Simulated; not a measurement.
# TaRu: what a guessed cell relaxes into, part 2 of 3

The task: take a trial cell of TaRu to zero force and stress.

DFT PBE, scalar-relativistic, plane waves, PAW.

### 3 A loose first relaxation

input.yaml

```yaml
crystal:
  lattice:
    - [3.68960227, 0.0, 0.0]
    - [-1.84480113, 3.19528929, 0.0]
    - [0.0, 0.0, 5.06507096]
  atoms:
    - { symbol: Ta, position: [0.33333333, 0.66666667, 0.32286754] }
    - { symbol: Ta, position: [0.33333333, 0.66666667, 0.67713246] }
    - { symbol: Ru, position: [0.66666667, 0.33333333, 0.0] }
    - { symbol: Ru, position: [0.33333333, 0.66666667, 0.0] }
basis:
  ecutwfc: 420
kpoints:
  mp_grid: { grid: [6, 6, 4] }
hamiltonian:
  xc: pbe
scf:
  occupations: { method: gaussian, width: 0.1 }
  lower_state_search: "off"
output:
  forces: true
  stress: true
  eigenvalues: true
relax:
  adjacent_minimum: "off"
  f_tol: 0.04
  max_steps: 70
  cell: { stress_tol: 0.4 }
```

Run with:

```console
$ dft run input.yaml --threads 1 --pin off --max-ram 2560MiB --backend cpu --events-out ev --progress --plain --runs-dir out
```

Output:

```text
Warning: RAYON_NUM_THREADS=1 ignored (pool sized by the plan → 1); use --threads N
Engine: dft, x86_64-unknown-linux-gnu
Pseudopotentials: kind: paw
Pseudopotential: Ta, paw, valence charge 13, recommended cutoff 420 eV (normal), Ta.paw
Pseudopotential: Ru, paw, valence charge 16, recommended cutoff 420 eV (normal), Ru.paw
Functional definition: PBE
  parameter kappa = 0.804
  parameter beta = 0.06672455060314922
  exchange = pbe_x(kappa = kappa, mu = beta*pi^2/3)
  correlation = pbe_c(beta = beta)
Crystal: 4 atoms, lattice volume = 59.714 Å³
Basis set: ecut = 420 eV, 1181 PW (Γ), exchange–correlation on 50×50×72 points (8 copies of the dense FFT grid, shifted against one another)
Bands: 35, of which v1, the nominal top of the filled ones, is band 29 counted from 1 (28 counted from 0)
Symmetry: 12 space group operations
Space group: P-6m2 (ITA 187), of the structure as read, at distance tolerance 3.9e-5 Å
k-points: 21 of 144 (time reversal used)
Non-local potential: Ta, projectors of the file, l = 0: 3, l = 1: 2, l = 2: 2, l = 3: 1
Non-local potential: Ru, projectors of the file, l = 0: 3, l = 1: 2, l = 2: 2, l = 3: 1
PAW form: soft (Blöchl's): semilocal exchange-correlation on the pseudo side does not see the compensation charge
PAW one-centre angular grid: Ta, 590 points (default); XC on 64 Gauss nodes
PAW one-centre angular grid: Ru, 590 points (default); XC on 64 Gauss nodes
Initial density: superposition of atomic densities (neutral atoms: chi_scale 0, normalization atom), corrected by the library's trained network
Initial wavefunctions: pseudopotential atomic-orbital guess
Functional: x = pbe(κ = 0.804, μ = 0.2195149727645171), c = pbe(β = 0.06672455060314922)
SCF iter   1: F=—  HF=-31575.484986 eV  |F-HF|=—  |Δ(HF+E_count)|=         —  Δρ=6.81e-2  dr2=1.80e0  ethr=1.77e-3  ⟨swp⟩=5.8  Hψ=3064  notcnv=0
preconditioner: auto → Kerker (q_TF=auto, 2.715 Å⁻¹)  [metal: Δε(μ)=0.081 eV  Ē_g=7.380 eV  σ=0.100 eV  W_gap=0.39  n_scr=22 (ndim 8)  ℏωp=24.5 eV  f_vac=0.000  D(μ)=1.30/eV (n_scr^D=8)]
SCF iter   2: F=—  HF=-31575.154281 eV  |F-HF|=—  |Δ(HF+E_count)|=   3.31e-1  Δρ=3.33e-2  dr2=4.44e-1  ethr=1.77e-3  ⟨swp⟩=2.7  Hψ=1489  notcnv=0  defer=19
preconditioner: auto → Resta (q_TF=auto, 2.715 Å⁻¹)  ε∞=12.1  [insulator: Δε(μ)=0.187 eV  Ē_g=7.366 eV  σ=0.100 eV  W_gap=0.71  n_scr=22 (ndim 8)  ℏωp=24.5 eV  f_vac=0.000  D(μ)=1.34/eV (n_scr^D=8)  ε∞_Penn≈12.1]
SCF iter   3: F=—  HF=-31575.024300 eV  |F-HF|=—  |Δ(HF+E_count)|=   1.30e-1  Δρ=5.68e-3  dr2=2.30e-2  ethr=7.66e-4  ⟨swp⟩=2.9  Hψ=1385  notcnv=0  defer=19
SCF iter   4: F=—  HF=-31575.019564 eV  |F-HF|=—  |Δ(HF+E_count)|=   4.74e-3  Δρ=7.86e-4  dr2=5.33e-4  ethr=3.96e-5  ⟨swp⟩=2.1  Hψ=1052  notcnv=0  defer=18
SCF iter   5: F=—  HF=-31575.019452 eV  |F-HF|=—  |Δ(HF+E_count)|=   1.11e-4  Δρ=2.19e-4  dr2=4.06e-5  ethr=9.18e-7  ⟨swp⟩=2.0  Hψ=1311  notcnv=0  defer=18
SCF iter   6: F=—  HF=-31575.019164 eV  |F-HF|=—  |Δ(HF+E_count)|=   2.88e-4  Δρ=6.31e-5  dr2=2.49e-6  ethr=6.99e-8  ⟨swp⟩=2.0  Hψ=1005  notcnv=0  defer=18
SCF iter   7: F=—  HF=-31575.019164 eV  |F-HF|=—  |Δ(HF+E_count)|=  1.53e-10  Δρ=1.66e-5  dr2=1.41e-7  ethr=4.29e-9  ⟨swp⟩=2.1  Hψ=1113  notcnv=0  defer=18
SCF iter   8: F=-31575.019164 eV  HF=-31575.019164 eV  |F-HF|=3.78e-9  |Δ(HF+E_count)|=   2.66e-8  Δρ=3.96e-6  dr2=1.08e-8  ethr=1.72e-10  ⟨swp⟩=9.3  Hψ=3058  notcnv=0
SCF 1 converged in 8 iterations: F = -31575.019164 eV  dr2 = 1.08e-8
relax step   1: F+E_penalty+E_count = -31575.01916423 eV  Δ(F+E_penalty+E_count) = +0.000e0 eV  max|allowed force component| = 2.692e1 eV/Å  Δτ_max = 0.0000 Å  P = +325.631 GPa  Ω = 59.714 Å³  (8 SCF iters, dr2 threshold 1.00e-7 eV, accepted)
Crystal: 4 atoms, lattice volume = 63.324 Å³
Basis set: ecut = 420 eV, 1241 PW (Γ), exchange–correlation on 50×50×72 points (8 copies of the dense FFT grid, shifted against one another)
Initial density: handed on by an earlier stage of this run
Initial wavefunctions: those handed on with the density
iter 1 solved again at ethr=1.41e-3 eV; its pass at ethr=3.10e-3 eV (dr2=8.18e-1 eV) is discarded
SCF iter   1: F=—  HF=-31588.363944 eV  |F-HF|=—  |Δ(HF+E_count)|=         —  Δρ=3.07e-2  dr2=8.15e-1  ethr=1.41e-3  ⟨swp⟩=1.0  Hψ=3832  notcnv=0
preconditioner: auto → Kerker (q_TF=auto, 2.689 Å⁻¹)  [metal: Δε(μ)=0.066 eV  Ē_g=6.613 eV  σ=0.100 eV  W_gap=0.34  n_scr=22 (ndim 8)  ℏωp=23.8 eV  f_vac=0.000  D(μ)=4.14/eV (n_scr^D=40)]
SCF iter   2: F=—  HF=-31588.244352 eV  |F-HF|=—  |Δ(HF+E_count)|=   1.20e-1  Δρ=1.36e-2  dr2=1.80e-1  ethr=1.41e-3  ⟨swp⟩=2.0  Hψ=899  notcnv=0
SCF iter   3: F=—  HF=-31588.204971 eV  |F-HF|=—  |Δ(HF+E_count)|=   3.94e-2  Δρ=2.77e-3  dr2=8.96e-3  ethr=3.10e-4  ⟨swp⟩=2.1  Hψ=1203  notcnv=0  defer=15
SCF iter   4: F=—  HF=-31588.202654 eV  |F-HF|=—  |Δ(HF+E_count)|=   2.32e-3  Δρ=7.95e-4  dr2=5.23e-4  ethr=1.54e-5  ⟨swp⟩=2.0  Hψ=1031  notcnv=0  defer=15
SCF iter   5: F=—  HF=-31588.202527 eV  |F-HF|=—  |Δ(HF+E_count)|=   1.27e-4  Δρ=2.26e-4  dr2=4.61e-5  ethr=9.02e-7  ⟨swp⟩=2.0  Hψ=1182  notcnv=0  defer=15
SCF iter   6: F=—  HF=-31588.202118 eV  |F-HF|=—  |Δ(HF+E_count)|=   4.08e-4  Δρ=6.58e-5  dr2=4.42e-6  ethr=7.95e-8  ⟨swp⟩=2.0  Hψ=1136  notcnv=0  defer=15
SCF iter   7: F=-31588.202118 eV  HF=-31588.202118 eV  |F-HF|=3.91e-8  |Δ(HF+E_count)|=   2.34e-7  Δρ=1.62e-5  dr2=1.65e-7  ethr=6.90e-10  ⟨swp⟩=7.1  Hψ=3648  notcnv=0
SCF 2 converged in 7 iterations: F = -31588.202118 eV  dr2 = 1.65e-7
relax step   2: F+E_penalty+E_count = -31588.20211786 eV  Δ(F+E_penalty+E_count) = -1.318e1 eV  max|allowed force component| = 3.293e0 eV/Å  Δτ_max = 0.0463 Å  P = +220.878 GPa  Ω = 63.324 Å³  energy of the carried Pulay correction = -5.895e-3 eV  (7 SCF iters, dr2 threshold 4.00e-7 eV, accepted)
Crystal: 4 atoms, lattice volume = 67.283 Å³
Basis set: ecut = 420 eV, 1303 PW (Γ), exchange–correlation on 50×50×72 points (8 copies of the dense FFT grid, shifted against one another)
SCF iter   1: F=—  HF=-31596.712204 eV  |F-HF|=—  |Δ(HF+E_count)|=         —  Δρ=3.71e-2  dr2=3.07e0  ethr=3.10e-3  ⟨swp⟩=6.9  Hψ=3031  notcnv=0
preconditioner: auto → Kerker (q_TF=auto, 2.662 Å⁻¹)  [metal: Δε(μ)=0.111 eV  Ē_g=6.420 eV  σ=0.100 eV  W_gap=0.46  n_scr=22 (ndim 8)  ℏωp=23.1 eV  f_vac=0.000  D(μ)=2.33/eV (n_scr^D=22)]
SCF iter   2: F=—  HF=-31596.458950 eV  |F-HF|=—  |Δ(HF+E_count)|=   2.53e-1  Δρ=1.93e-2  dr2=8.94e-1  ethr=3.10e-3  ⟨swp⟩=1.8  Hψ=949  notcnv=0  defer=8
SCF iter   3: F=—  HF=-31596.337717 eV  |F-HF|=—  |Δ(HF+E_count)|=   1.21e-1  Δρ=2.62e-3  dr2=1.09e-2  ethr=1.54e-3  ⟨swp⟩=2.1  Hψ=982  notcnv=0  defer=18
SCF iter   4: F=—  HF=-31596.334195 eV  |F-HF|=—  |Δ(HF+E_count)|=   3.52e-3  Δρ=9.71e-4  dr2=1.16e-3  ethr=1.89e-5  ⟨swp⟩=2.1  Hψ=1368  notcnv=0  defer=17
SCF iter   5: F=—  HF=-31596.334062 eV  |F-HF|=—  |Δ(HF+E_count)|=   1.33e-4  Δρ=3.94e-4  dr2=2.20e-4  ethr=2.00e-6  ⟨swp⟩=2.0  Hψ=1177  notcnv=0  defer=17
SCF iter   6: F=—  HF=-31596.333392 eV  |F-HF|=—  |Δ(HF+E_count)|=   6.70e-4  Δρ=8.62e-5  dr2=5.89e-6  ethr=3.79e-7  ⟨swp⟩=2.0  Hψ=1032  notcnv=0  defer=17
SCF iter   7: F=—  HF=-31596.333391 eV  |F-HF|=—  |Δ(HF+E_count)|=   2.76e-7  Δρ=2.47e-5  dr2=8.16e-7  ethr=1.02e-8  ⟨swp⟩=2.2  Hψ=1139  notcnv=0  defer=17
SCF iter   8: F=-31596.333391 eV  HF=-31596.333391 eV  |F-HF|=4.42e-8  |Δ(HF+E_count)|=   4.51e-8  Δρ=6.44e-6  dr2=6.83e-8  ethr=6.90e-10  ⟨swp⟩=8.5  Hψ=2849  notcnv=0
SCF 3 converged in 8 iterations: F = -31596.333391 eV  dr2 = 6.83e-8
relax step   3: F+E_penalty+E_count = -31596.33339113 eV  Δ(F+E_penalty+E_count) = -8.131e0 eV  max|allowed force component| = 9.869e0 eV/Å  Δτ_max = 0.0364 Å  P = +159.595 GPa  Ω = 67.283 Å³  energy of the carried Pulay correction = -1.197e-2 eV  (8 SCF iters, dr2 threshold 4.00e-7 eV, accepted)
[... from here on, the SCF cycles and remarks between the steps are left out ...]
relax step   4: F+E_penalty+E_count = -31602.57553096 eV  Δ(F+E_penalty+E_count) = -6.242e0 eV  max|allowed force component| = 5.364e0 eV/Å  Δτ_max = 0.0090 Å  P = +108.672 GPa  Ω = 71.913 Å³  energy of the carried Pulay correction = -1.862e-2 eV  (7 SCF iters, dr2 threshold 4.00e-7 eV, accepted)
relax step   5: F+E_penalty+E_count = -31607.01353011 eV  Δ(F+E_penalty+E_count) = -4.438e0 eV  max|allowed force component| = 3.129e0 eV/Å  Δτ_max = 0.0031 Å  P = +72.877 GPa  Ω = 76.895 Å³  energy of the carried Pulay correction = -2.528e-2 eV  (7 SCF iters, dr2 threshold 4.00e-7 eV, accepted)
relax step   6: F+E_penalty+E_count = -31609.81044064 eV  Δ(F+E_penalty+E_count) = -2.797e0 eV  max|allowed force component| = 1.638e0 eV/Å  Δτ_max = 0.0053 Å  P = +43.539 GPa  Ω = 81.642 Å³  energy of the carried Pulay correction = -3.120e-2 eV  (7 SCF iters, dr2 threshold 4.00e-7 eV, accepted)
relax step   7: F+E_penalty+E_count = -31611.38419597 eV  Δ(F+E_penalty+E_count) = -1.574e0 eV  max|allowed force component| = 7.039e-1 eV/Å  Δτ_max = 0.0058 Å  P = +20.509 GPa  Ω = 86.710 Å³  energy of the carried Pulay correction = -3.710e-2 eV  (7 SCF iters, dr2 threshold 4.00e-7 eV, accepted)
relax step   8: F+E_penalty+E_count = -31611.96025654 eV  Δ(F+E_penalty+E_count) = -5.761e-1 eV  max|allowed force component| = 1.302e-1 eV/Å  Δτ_max = 0.0074 Å  P = +2.049 GPa  Ω = 91.775 Å³  energy of the carried Pulay correction = -4.262e-2 eV  (7 SCF iters, dr2 threshold 4.00e-7 eV, accepted)
relax step   9: F+E_penalty+E_count = -31611.97038489 eV  Δ(F+E_penalty+E_count) = -1.013e-2 eV  max|allowed force component| = 2.412e-2 eV/Å  Δτ_max = 0.0022 Å  P = -0.627 GPa  Ω = 92.446 Å³  energy of the carried Pulay correction = -4.332e-2 eV  (6 SCF iters, dr2 threshold 4.00e-7 eV, accepted)
relax step  10: F+E_penalty+E_count = -31611.97169221 eV  Δ(F+E_penalty+E_count) = -1.307e-3 eV  max|allowed force component| = 1.224e-3 eV/Å  Δτ_max = 0.0011 Å  P = +0.060 GPa  Ω = 91.994 Å³  energy of the carried Pulay correction = -4.285e-2 eV  (6 SCF iters, dr2 threshold 4.00e-7 eV, accepted)
relax step  11: F+E_penalty+E_count = -31612.84759932 eV  Δ(F+E_penalty+E_count) = -8.759e-1 eV  max|allowed force component| = 7.730e-2 eV/Å  Δτ_max = 0.0000 Å  P = +10.489 GPa  Ω = 91.994 Å³  stress off target by 2.51e1 GPa  SCF on the basis re-selected at this cell (its energy is not comparable with the rows above)  (8 SCF iters)
relax step  12: F+E_penalty+E_count = -31613.16701772 eV  Δ(F+E_penalty+E_count) = -3.194e-1 eV  max|allowed force component| = 2.244e-1 eV/Å  Δτ_max = 0.0067 Å  P = +3.605 GPa  Ω = 95.212 Å³  energy of the carried Pulay correction = -1.048e-3 eV  (7 SCF iters, dr2 threshold 4.00e-7 eV, accepted)
relax step  13: F+E_penalty+E_count = -31613.24742497 eV  Δ(F+E_penalty+E_count) = -8.041e-2 eV  max|allowed force component| = 2.209e-1 eV/Å  Δτ_max = 0.0054 Å  P = -0.907 GPa  Ω = 98.233 Å³  energy of the carried Pulay correction = -2.323e-3 eV  (7 SCF iters, dr2 threshold 4.00e-7 eV, accepted)
relax step  14: F+E_penalty+E_count = -31613.25310457 eV  Δ(F+E_penalty+E_count) = -5.680e-3 eV  max|allowed force component| = 1.137e-2 eV/Å  Δτ_max = 0.0113 Å  P = -0.037 GPa  Ω = 97.714 Å³  energy of the carried Pulay correction = -2.066e-3 eV  (6 SCF iters, dr2 threshold 4.00e-7 eV, accepted)
Basis set: ecut = 420 eV, 1921 PW (Γ), exchange–correlation on 54×54×100 points (8 copies of the dense FFT grid, shifted against one another)
iter 1 solved again at ethr=3.61e-7 eV; its pass at ethr=3.10e-3 eV (dr2=2.09e-4 eV) is discarded
SCF iter   1: F=—  HF=-31613.254792 eV  |F-HF|=—  |Δ(HF+E_count)|=         —  Δρ=3.96e-4  dr2=6.13e-6  ethr=3.61e-7  ⟨swp⟩=3.0  Hψ=4487  notcnv=0
preconditioner: auto → Kerker (q_TF=auto, 2.501 Å⁻¹)  [metal: Δε(μ)=0.024 eV  Ē_g=3.877 eV  σ=0.100 eV  W_gap=0.14  n_scr=22 (ndim 8)  ℏωp=19.2 eV  f_vac=0.000  D(μ)=8.15/eV (n_scr^D=98)]
SCF iter   2: F=—  HF=-31613.255159 eV  |F-HF|=—  |Δ(HF+E_count)|=   3.67e-4  Δρ=2.02e-4  dr2=1.67e-6  ethr=1.06e-8  ⟨swp⟩=1.7  Hψ=809  notcnv=0
SCF iter   3: F=—  HF=-31613.255292 eV  |F-HF|=—  |Δ(HF+E_count)|=   1.33e-4  Δρ=5.13e-6  dr2=2.72e-8  ethr=2.88e-9  ⟨swp⟩=2.0  Hψ=1095  notcnv=0
SCF iter   4: F=—  HF=-31613.255292 eV  |F-HF|=—  |Δ(HF+E_count)|=  2.69e-10  Δρ=2.00e-6  dr2=6.09e-9  ethr=4.69e-11  ⟨swp⟩=1.7  Hψ=850  notcnv=0
iter 5 did not close the SCF: its close was put off for the readings that it lacked (scf_convergence_deferred on its scf_iter line)
SCF iter   5: F=-31613.255292 eV  HF=-31613.255292 eV  |F-HF|=6.98e-10  |Δ(HF+E_count)|=   2.59e-9  Δρ=7.80e-7  dr2=1.63e-9  ethr=1.05e-11  ⟨swp⟩=1.9  Hψ=800  notcnv=0
SCF iter   6: F=-31613.255292 eV  HF=-31613.255292 eV  |F-HF|=6.55e-11  |Δ(HF+E_count)|=  2.11e-10  Δρ=2.22e-7  dr2=9.99e-11  ethr=2.80e-12  ⟨swp⟩=2.6  Hψ=2391  notcnv=0
SCF 15 converged in 6 iterations: F = -31613.255292 eV  dr2 = 9.99e-11
relax step  15: F+E_penalty+E_count = -31613.25529165 eV  Δ(F+E_penalty+E_count) = -2.187e-3 eV  max|allowed force component| = 1.229e-2 eV/Å  Δτ_max = 0.0000 Å  P = -0.049 GPa  Ω = 97.714 Å³  stress off target by 1.59e-1 GPa  SCF on the basis re-selected at this cell (its energy is not comparable with the rows above)  (6 SCF iters)
basis re-selected at this cell: Δ(F+E_penalty+E_count) = -2.187e-3 eV, ΔP = -0.012 GPa vs the last step (what re-selecting the basis moved, of the pressure what is left beyond the Pulay correction that the steps carried, after the strain that the cell walked since its last selection, with what the two solves' SCF thresholds leave and, on support functions, any second-order correction that the steps lacked; it is no measure of the basis error at this ecutwfc). The dense FFT grid was sized anew with the basis: this SCF ran on 27×27×50 points, the steps before it on 27×27×48, so part of this shift can come from that change (see relax.cell in the input reference). This SCF's stress stands 1.59e-1 GPa from its target on what of the cell is left free (relax.cell.stress_tol is 4.00e-1 GPa) and its largest allowed force component is 1.23e-2 eV/Å (relax.f_tol is 4.00e-2 eV/Å): within both
SCF converged after 6 iterations
Free energy (F): -31613.255292 eV
Harris-Foulkes:  -31613.255292 eV  (|F-HF|=6.55e-11)
Internal energy: -31613.214539 eV  (E = F + TS)
E sigma→0 (E₀):  -31613.234915 eV
Entropy (-TS):   -0.040752 eV (-10.188 meV/atom)
Fermi energy:    12.620247 eV
--- Per-component energies (eV) ---
  E_band       = -854.287111
  E_kinetic    = 1756.366575
  E_local      = -7313.017683  (includes V_loc(G=0)·N_el)
  E_nonlocal   = 720.984110
  E_hartree    = 2764.390133
  E_xc         = -809.906877
  E_vxc        = -875.597239  (∫ρ·V_xc dr)
  E_paw        = -23716.380895  (= ΣΔE_a)
  E_vpaw       = -671.802572  (= ΣTr[D̂ρ^β])
  E_aug_tail   = -0.000043  (compensation charges beyond the density's cutoff)
  E_ewald      = -5015.649858
  E_smearing   = -0.040752  (= −TS)
  E_closure    = -0.000000  (closes the sum)
  Σ components = -31613.255292   (vs F -31613.255292, Δ=0.00e0)
--- Forces (eV/Å), atoms counted from 1 ---
  atom   1  Ta    -0.00000000    -0.00000000    -0.01229085
  atom   2  Ta     0.00000000    -0.00000000     0.01229085
  atom   3  Ru    -0.00000000     0.00000000     0.00000000
  atom   4  Ru     0.00000000    -0.00000000    -0.00000000
  max |Σ_I F_I| component: 9.48e-17 eV/Å
--- Stress (GPa, compression-positive) ---
       -0.152752       0.000000       0.000000
        0.000000      -0.152752      -0.000000
        0.000000      -0.000000       0.158601
  P = ⅓ Tr σ = -0.0490 GPa (-0.490 kbar)
--- Band table (eV; the first three rows and the last of 21) ---
  k-point 0: bands = ["-61.0162", "-60.2718", "-56.0508", "-55.9335", "-31.5703", "-31.5703", "-31.1667", "-30.1848", "-29.9506", "-29.9506", "-22.9946", "-22.5798", "-22.5798", "-22.4356", "-22.4356", "-21.6957", "6.2154", "7.2369", "8.3009", "8.3009", "9.3350", "9.5423", "9.8482", "9.8482", "10.0253", "10.0253", "11.5501", "11.7870", "11.7870", "12.1965", "12.1965", "12.6574", "12.6574", "13.8605", "13.8605"]
  k-point 1: bands = ["-61.0162", "-60.2718", "-56.0522", "-55.9321", "-31.5703", "-31.5703", "-31.1685", "-30.1849", "-29.9506", "-29.9506", "-22.9475", "-22.5809", "-22.5809", "-22.4345", "-22.4345", "-21.7461", "6.4930", "7.3304", "8.2311", "8.2311", "8.6629", "9.8553", "9.8553", "9.8925", "10.0600", "10.0600", "11.5866", "11.5866", "12.0856", "12.5708", "12.5708", "12.7689", "12.9499", "12.9499", "13.7359"]
  k-point 2: bands = ["-61.0162", "-60.2718", "-56.0536", "-55.9307", "-31.5703", "-31.5703", "-31.1704", "-30.1850", "-29.9506", "-29.9506", "-22.8962", "-22.5820", "-22.5820", "-22.4333", "-22.4333", "-21.8006", "6.8451", "7.6202", "7.9281", "8.1669", "8.1669", "9.8625", "9.8625", "10.0898", "10.0898", "10.5479", "11.0525", "11.4697", "11.4697", "12.8830", "12.8830", "13.4815", "13.4815", "13.5466", "13.5466"]
  k-point 20: bands = ["-60.8825", "-60.4162", "-56.0526", "-55.9297", "-31.7666", "-31.1173", "-30.9363", "-30.5868", "-30.2426", "-29.7208", "-22.8912", "-22.6075", "-22.6073", "-22.4561", "-22.4558", "-21.7969", "6.4813", "7.1464", "8.5190", "8.5321", "8.8341", "9.4021", "9.5499", "10.1835", "11.1232", "11.1910", "11.3881", "11.9075", "12.7512", "13.0798", "13.0854", "13.5029", "13.6327", "13.9160", "14.0653"]
--- Relaxed structure (13 steps of the walk, 13 accepted, 2 SCFs on fresh bases) ---
  F+E_penalty+E_count = -31613.25529165 eV   max|allowed force component| = 1.229e-2 eV/Å   (the final SCF, on the basis selected at the relaxed cell)
  cell:  # Å, volume = 97.7137 Å³
    - [3.928001947514666, -3.073275628810118e-9, 3.4707615723857206e-17]
    - [-1.9640009710957982, 3.4017494741990877, -1.7353807838411418e-17]
    - [4.764647346393194e-17, 8.06958887412959e-33, 7.312764531118163]
  atoms:
    - { symbol: Ta, position: [0.33333333333333337, 0.6666666666666666, 0.32951883148532174] }
    - { symbol: Ta, position: [0.33333333333333337, 0.6666666666666666, 0.6704811685146783] }
    - { symbol: Ru, position: [0.6666666666666666, 0.3333333333333334, 4.28109371437313e-20] }
    - { symbol: Ru, position: [0.3333333333333333, 0.6666666666666666, 4.281093714373162e-20] }
```

Run time: 73 s. Hardware: 1 thread of Intel Xeon at 2.70GHz, shared host; peak memory 0.4 GiB.

The steps of the relaxation:

| step | energy from step 1 (eV/cell) | largest force component (eV/Å) | pressure (GPa) | volume (Å³) |
| --- | --- | --- | --- | --- |
| 1 | 0.0000 | 26.9226 | 325.63 | 59.71 |
| 2 | -13.1830 | 3.2927 | 220.88 | 63.32 |
| 3 | -21.3142 | 9.8689 | 159.59 | 67.28 |
| 4 | -27.5564 | 5.3636 | 108.67 | 71.91 |
| 5 | -31.9944 | 3.1295 | 72.88 | 76.89 |
| 6 | -34.7913 | 1.6382 | 43.54 | 81.64 |
| 7 | -36.3650 | 0.7039 | 20.51 | 86.71 |
| 8 | -36.9411 | 0.1302 | 2.05 | 91.78 |
| 9 | -36.9512 | 0.0241 | -0.63 | 92.45 |
| 10 | -36.9525 | 0.0012 | 0.06 | 91.99 |
| 11 | -37.8284 | 0.0773 | 10.49 | 91.99 |
| 12 | -38.1479 | 0.2244 | 3.60 | 95.21 |
| 13 | -38.2283 | 0.2209 | -0.91 | 98.23 |
| 14 | -38.2339 | 0.0114 | -0.04 | 97.71 |
| 15 | -38.2361 | 0.0123 | -0.05 | 97.71 |

Step 1 is the start. Steps 11, 15 each repeat the geometry before them on a plane-wave basis chosen anew, so the energy can jump there without any move.

|  | before | after | change |
| --- | --- | --- | --- |
| a (Å) | 3.690 | 3.928 | +6.5 % |
| b (Å) | 3.690 | 3.928 | +6.5 % |
| c (Å) | 5.065 | 7.313 | +44.4 % |
| volume (Å³/atom) | 14.93 | 24.43 | +63.6 % |
| shortest distance (Å) | 1.635 | 2.268 | +38.7 % |
| space group (0.01 Å) | P-6m2 | P-6m2 | same |

Forces and stress were held to the start's 12 operations: a distortion of lower symmetry was not tested.

### 4 Spin check on a coarse mesh

input.yaml

```yaml
crystal:
  lattice:
    - [3.9280019475, 0.0, 0.0]
    - [-1.9640009738, 3.4017494727, 0.0]
    - [0.0, 0.0, 7.3127645311]
  atoms:
    - { symbol: Ta, position: [0.3333333333, 0.6666666667, 0.3295188315] }
    - { symbol: Ta, position: [0.3333333333, 0.6666666667, 0.6704811685] }
    - { symbol: Ru, position: [0.6666666667, 0.3333333333, 0.0], spin: 1.0 }
    - { symbol: Ru, position: [0.3333333333, 0.6666666667, 0.0], spin: 1.0 }
basis:
  ecutwfc: 420
kpoints:
  mp_grid: { grid: [6, 6, 4] }
hamiltonian:
  xc: pbe
scf:
  occupations: { method: gaussian, width: 0.1 }
  lower_state_search: "off"
output:
  forces: true
  stress: true
  eigenvalues: true
  populations: true
magnetization:
  spin_polarized: true
```

Run with:

```console
$ dft run input.yaml --threads 1 --pin off --max-ram 2560MiB --backend cpu --events-out ev --progress --plain --runs-dir out
```

Output, cut to the lines that bear on the results:

```text
[...]
SCF converged after 28 iterations
Magnetization: 0.0103 μB (29.0051 up, 28.9949 down)
Absolute magnetization: 0.0104 μB (∫|ρ↑−ρ↓|, with the PAW one-centre terms)
Spin contamination: 0.0000 ħ² per cell (⟨S²⟩ above its minimum at these occupations)
[...]
       -0.152730      -0.000000       0.000000
        0.000000      -0.152730      -0.000000
        0.000000      -0.000000       0.158963
  P = ⅓ Tr σ = -0.0488 GPa (-0.488 kbar)
--- Band table (eV; the first three rows and the last of 42) ---
[...]
--- Löwdin populations: 4 sites ---
  site symbol       q [e]    m [muB]
     0     Ta     12.8000     0.0030
     1     Ta     12.8000     0.0030
     2     Ru     16.0667     0.0023
     3     Ru     15.9402     0.0020
  spilling = 0.006778 (of n_electrons = 58.000000)
```

It took 47 s on 1 thread of Intel Xeon at 2.70GHz, shared host; peak memory 0.42 GiB.

Per atom:

| atom | Löwdin electrons |
| --- | --- |
| Ta1 | 12.80 |
| Ta2 | 12.80 |
| Ru3 | 16.07 |
| Ru4 | 15.94 |

The Löwdin counts miss 0.39 of the 58 electrons, which the atomic orbitals do not span, so they are no charges.

The same cell is solved with trial moments on Ru. The largest site moment that stays is 0.00 μB and the cell's total 0.01 μB. The workflow keeps spin only above 0.25 μB on a site, so the next run goes without spin.

(Continued in part 3 of 3.)
